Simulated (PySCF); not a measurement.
# Br−: NMR shieldings

Aim: compute the NMR shieldings of Br− (`[Br-]`).

Computed with PySCF 2.14.0 and routines of our own; the level stands in each step. Atoms count from 0.

## (1) The starting structure

1 atom, charge -1, multiplicity 1; geometry from: atom.

## (2) NMR shieldings: KT2/pcJ-1 Br:dyall-v2z, spin–orbit

Job settings and geometry (Å):

```
{"job": {"xc": "KT2", "basis": {"default": "pcJ-1", "Br": "dyall-v2z"}, "rel": "so", "kind": "hnmr"}, "charge": -1, "multiplicity": 1}
Br     0.000000     0.000000     0.000000
```

With the program's defaults for keys left out, this is: KT2/pcJ-1 Br:dyall-v2z GIAO NMR shielding, X2C with spin-orbit coupling, screened-nuclear two-electron part, Gaussian nuclei, gas phase.

Run with:

```
OMP_NUM_THREADS=1 python heavy_run.py task.json out
```

The driver reads the jobs from task.json and runs them one after another.

The program printed:

```text
spin-free SCF
coarse grid: 7336 points
cycle   1  E = -2616.4394276878  dE = -1.511e-01  |g| = 1.212e+00  |ddm| = 5.411e-01
cycle   2  E = -2616.4282510369  dE =  1.118e-02  |g| = 9.880e-01  |ddm| = 1.311e+00
cycle   3  E = -2616.4952682076  dE = -6.702e-02  |g| = 3.134e-01  |ddm| = 7.504e-01
cycle   4  E = -2616.4988442195  dE = -3.576e-03  |g| = 4.437e-02  |ddm| = 5.033e-02
cycle   5  E = -2616.4992897604  dE = -4.455e-04  |g| = 2.127e-03  |ddm| = 6.376e-02
cycle   6  E = -2616.4992899593  dE = -1.989e-07  |g| = 1.129e-04  |ddm| = 6.243e-04
final grid: 13080 points
cycle   7  E = -2616.4991683616  dE = -3.223e-06  |g| = 4.048e-02  |ddm| = 6.633e-05
cycle   8  E = -2616.4991683638  dE = -2.120e-09  |g| = 1.051e-03  |ddm| = 3.015e-05
cycle   9  E = -2616.4991683637  dE =  2.365e-11  |g| = 8.638e-05  |ddm| = 2.081e-05
converged SCF energy = -2616.4991683637
two-component SCF
cycle   1  E = -2616.4319516638  dE = -2.616e+03  |FDS-SDF| = 2.203e+01
cycle   2  E = -2616.5772985769  dE = -1.453e-01  |FDS-SDF| = 8.131e-03
cycle   3  E = -2616.5772986205  dE = -4.359e-08  |FDS-SDF| = 2.714e-03
cycle   4  E = -2616.5772987285  dE = -1.080e-07  |FDS-SDF| = 1.734e-03
cycle   5  E = -2616.5772988569  dE = -1.284e-07  |FDS-SDF| = 6.312e-05
cycle   6  E = -2616.5772988572  dE = -3.129e-10  |FDS-SDF| = 1.011e-05
converged, E = -2616.5772988572

Field gradients (au) and densities at the nuclei (bohr^-3)
atom        Vxx        Vyy        Vzz        centre      nuclear mean
  0 Br     0.0000     0.0000    -0.0000      41421.392      41356.369
without picture change
  0 Br                          -0.0000                     67348.433

Core orbital energies (eV)
atom   shell        mean    spread
  0 Br 1s       -13338.492   0.000
  0 Br 2s        -1729.950   0.000
  0 Br 3s         -230.324   0.000
  0 Br 2p1/2     -1555.107   0.000
  0 Br 2p3/2     -1507.908   0.000
  0 Br 3p1/2      -169.535   0.000
  0 Br 3p3/2      -162.711   0.000
  0 Br 3d3/2       -57.988   0.000
  0 Br 3d5/2       -56.932   0.000

Shielding tensors (ppm)
atom      isotropic    diamagn.    paramagn.     s11        s22        s33       span
  0 Br     3454.01     2998.76      455.24    3454.01    3454.01    3454.01       0.00
```

Run time: 2.2 s. Hardware: 1 thread of Arm Neoverse V1, shared host; peak memory 0.3 GiB.

From this job:

```csv
quantity,value
energy from spin-orbit coupling,-0.0781 Eh
```

## (3) NMR shieldings: B3LYP/pcJ-1 Br:dyall-v2z, spin–orbit

Job settings and geometry (Å):

```
{"job": {"xc": "B3LYP", "basis": {"default": "pcJ-1", "Br": "dyall-v2z"}, "rel": "so", "kind": "hnmr"}, "charge": -1, "multiplicity": 1}
Br     0.000000     0.000000     0.000000
```

With the program's defaults for keys left out, this is: B3LYP/pcJ-1 Br:dyall-v2z GIAO NMR shielding, X2C with spin-orbit coupling, screened-nuclear two-electron part, Gaussian nuclei, gas phase.

The program printed:

```text
spin-free SCF
coarse grid: 7336 points
cycle   1  E = -2606.3721705632  dE = -2.108e-01  |g| = 3.540e-01  |ddm| = 4.935e-01
cycle   2  E = -2606.3878663006  dE = -1.570e-02  |g| = 3.919e-01  |ddm| = 9.980e-01
cycle   3  E = -2606.4087846065  dE = -2.092e-02  |g| = 8.124e-02  |ddm| = 3.491e-01
cycle   4  E = -2606.4093036480  dE = -5.190e-04  |g| = 5.940e-03  |ddm| = 6.584e-02
cycle   5  E = -2606.4093054754  dE = -1.827e-06  |g| = 6.514e-04  |ddm| = 2.154e-03
final grid: 13080 points
cycle   6  E = -2606.4094072244  dE = -1.111e-08  |g| = 6.964e-04  |ddm| = 3.550e-04
cycle   7  E = -2606.4094072211  dE =  3.268e-09  |g| = 7.471e-04  |ddm| = 3.810e-04
cycle   8  E = -2606.4094072412  dE = -2.009e-08  |g| = 5.569e-06  |ddm| = 2.156e-04
cycle   9  E = -2606.4094072412  dE = -5.912e-12  |g| = 3.407e-06  |ddm| = 1.151e-05
converged SCF energy = -2606.4094072412
two-component SCF
cycle   1  E = -2606.3425174639  dE = -2.606e+03  |FDS-SDF| = 2.195e+01
cycle   2  E = -2606.4874166452  dE = -1.449e-01  |FDS-SDF| = 7.760e-02
cycle   3  E = -2606.4874747236  dE = -5.808e-05  |FDS-SDF| = 2.621e-03
cycle   4  E = -2606.4874750735  dE = -3.499e-07  |FDS-SDF| = 1.896e-03
cycle   5  E = -2606.4874751969  dE = -1.234e-07  |FDS-SDF| = 2.380e-04
cycle   6  E = -2606.4874752001  dE = -3.232e-09  |FDS-SDF| = 2.291e-05
converged, E = -2606.4874752001

Field gradients (au) and densities at the nuclei (bohr^-3)
atom        Vxx        Vyy        Vzz        centre      nuclear mean
  0 Br    -0.0000    -0.0000     0.0000      40819.926      40759.983
without picture change
  0 Br                           0.0000                     66247.928

Core orbital energies (eV)
atom   shell        mean    spread
  0 Br 1s       -13342.970   0.000
  0 Br 2s        -1739.535   0.000
  0 Br 3s         -234.841   0.000
  0 Br 2p1/2     -1564.317   0.000
  0 Br 2p3/2     -1517.015   0.000
  0 Br 3p1/2      -173.652   0.000
  0 Br 3p3/2      -166.734   0.000
  0 Br 3d3/2       -60.526   0.000
  0 Br 3d5/2       -59.455   0.000

Shielding tensors (ppm)
atom      isotropic    diamagn.    paramagn.     s11        s22        s33       span
  0 Br     3444.69     2992.33      452.36    3444.69    3444.69    3444.69       0.00
```

Wall time 4.1 s (1 thread of Arm Neoverse V1, shared host); peak memory 0.35 GiB.

In short:

```csv
quantity,value
energy from spin-orbit coupling,-0.0781 Eh
```

## (4) NMR shieldings: BHandHLYP/pcJ-1 Br:dyall-v2z, spin–orbit

Job settings and geometry (Å):

```
{"job": {"xc": "BHandHLYP", "basis": {"default": "pcJ-1", "Br": "dyall-v2z"}, "rel": "so", "kind": "hnmr"}, "charge": -1, "multiplicity": 1}
Br     0.000000     0.000000     0.000000
```

With the program's defaults for keys left out, this is: BHandHLYP/pcJ-1 Br:dyall-v2z GIAO NMR shielding, X2C with spin-orbit coupling, screened-nuclear two-electron part, Gaussian nuclei, gas phase.

The program printed:

```text
spin-free SCF
coarse grid: 7336 points
cycle   1  E = -2606.3108688404  dE = -2.533e-01  |g| = 3.335e-01  |ddm| = 4.540e-01
cycle   2  E = -2606.3323557521  dE = -2.149e-02  |g| = 3.075e-01  |ddm| = 8.068e-01
cycle   3  E = -2606.3419417256  dE = -9.586e-03  |g| = 5.594e-02  |ddm| = 2.156e-01
cycle   4  E = -2606.3421825290  dE = -2.408e-04  |g| = 4.715e-03  |ddm| = 4.465e-02
cycle   5  E = -2606.3421833548  dE = -8.257e-07  |g| = 3.256e-04  |ddm| = 1.146e-03
final grid: 13080 points
cycle   6  E = -2606.3422530610  dE = -7.523e-09  |g| = 3.135e-04  |ddm| = 2.362e-04
cycle   7  E = -2606.3422530617  dE = -6.553e-10  |g| = 2.880e-04  |ddm| = 1.527e-04
cycle   8  E = -2606.3422530645  dE = -2.835e-09  |g| = 1.777e-06  |ddm| = 7.252e-05
converged SCF energy = -2606.3422530645
two-component SCF
cycle   1  E = -2606.2754856790  dE = -2.606e+03  |FDS-SDF| = 2.193e+01
cycle   2  E = -2606.4197418702  dE = -1.443e-01  |FDS-SDF| = 1.880e-01
cycle   3  E = -2606.4200347566  dE = -2.929e-04  |FDS-SDF| = 9.200e-03
cycle   4  E = -2606.4200417607  dE = -7.004e-06  |FDS-SDF| = 1.319e-03
cycle   5  E = -2606.4200420657  dE = -3.051e-07  |FDS-SDF| = 8.268e-04
cycle   6  E = -2606.4200420982  dE = -3.248e-08  |FDS-SDF| = 6.704e-05
cycle   7  E = -2606.4200420996  dE = -1.372e-09  |FDS-SDF| = 6.494e-06
converged, E = -2606.4200420996

Field gradients (au) and densities at the nuclei (bohr^-3)
atom        Vxx        Vyy        Vzz        centre      nuclear mean
  0 Br     0.0000     0.0000    -0.0000      40792.790      40733.066
without picture change
  0 Br                          -0.0000                     66193.838

Core orbital energies (eV)
atom   shell        mean    spread
  0 Br 1s       -13420.744   0.000
  0 Br 2s        -1768.191   0.000
  0 Br 3s         -247.023   0.000
  0 Br 4s          -14.451   0.000
  0 Br 2p1/2     -1588.174   0.000
  0 Br 2p3/2     -1540.467   0.000
  0 Br 3p1/2      -183.614   0.000
  0 Br 3p3/2      -176.539   0.000
  0 Br 3d3/2       -66.472   0.000
  0 Br 3d5/2       -65.362   0.000

Shielding tensors (ppm)
atom      isotropic    diamagn.    paramagn.     s11        s22        s33       span
  0 Br     3444.88     2992.51      452.36    3444.88    3444.88    3444.88       0.00
```

Run time: 4.4 s. Hardware: 1 thread of Arm Neoverse V1, shared host; peak memory 0.35 GiB.

Key values:

```csv
quantity,value
energy from spin-orbit coupling,-0.0778 Eh
```

## (5) Shieldings side by side

```csv
run,Br0,time
"step 2, KT2/pcJ-1 Br:dyall-v2z, spin–orbit",3454.0,2.2 s
"step 3, B3LYP/pcJ-1 Br:dyall-v2z, spin–orbit",3444.7,4.1 s
"step 4, BHandHLYP/pcJ-1 Br:dyall-v2z, spin–orbit",3444.9,4.4 s
```

## (6) What came out

| quantity | value |
| --- | --- |
| energy from spin-orbit coupling (step 2, KT2/pcJ-1 Br:dyall-v2z, spin–orbit) | -0.0781 Eh |
| shieldings (step 2, KT2/pcJ-1 Br:dyall-v2z, spin–orbit) | Br0 3454.0 ppm |
| energy from spin-orbit coupling (step 3, B3LYP/pcJ-1 Br:dyall-v2z, spin–orbit) | -0.0781 Eh |
| shieldings (step 3, B3LYP/pcJ-1 Br:dyall-v2z, spin–orbit) | Br0 3444.7 ppm |
| energy from spin-orbit coupling (step 4, BHandHLYP/pcJ-1 Br:dyall-v2z, spin–orbit) | -0.0778 Eh |
| shieldings (step 4, BHandHLYP/pcJ-1 Br:dyall-v2z, spin–orbit) | Br0 3444.9 ppm |

In steps 2, 3 the highest level lies above zero, so the outer electrons are held by the basis. Br0 moves most between the runs, by 9 ppm; the labels say what changes from run to run.
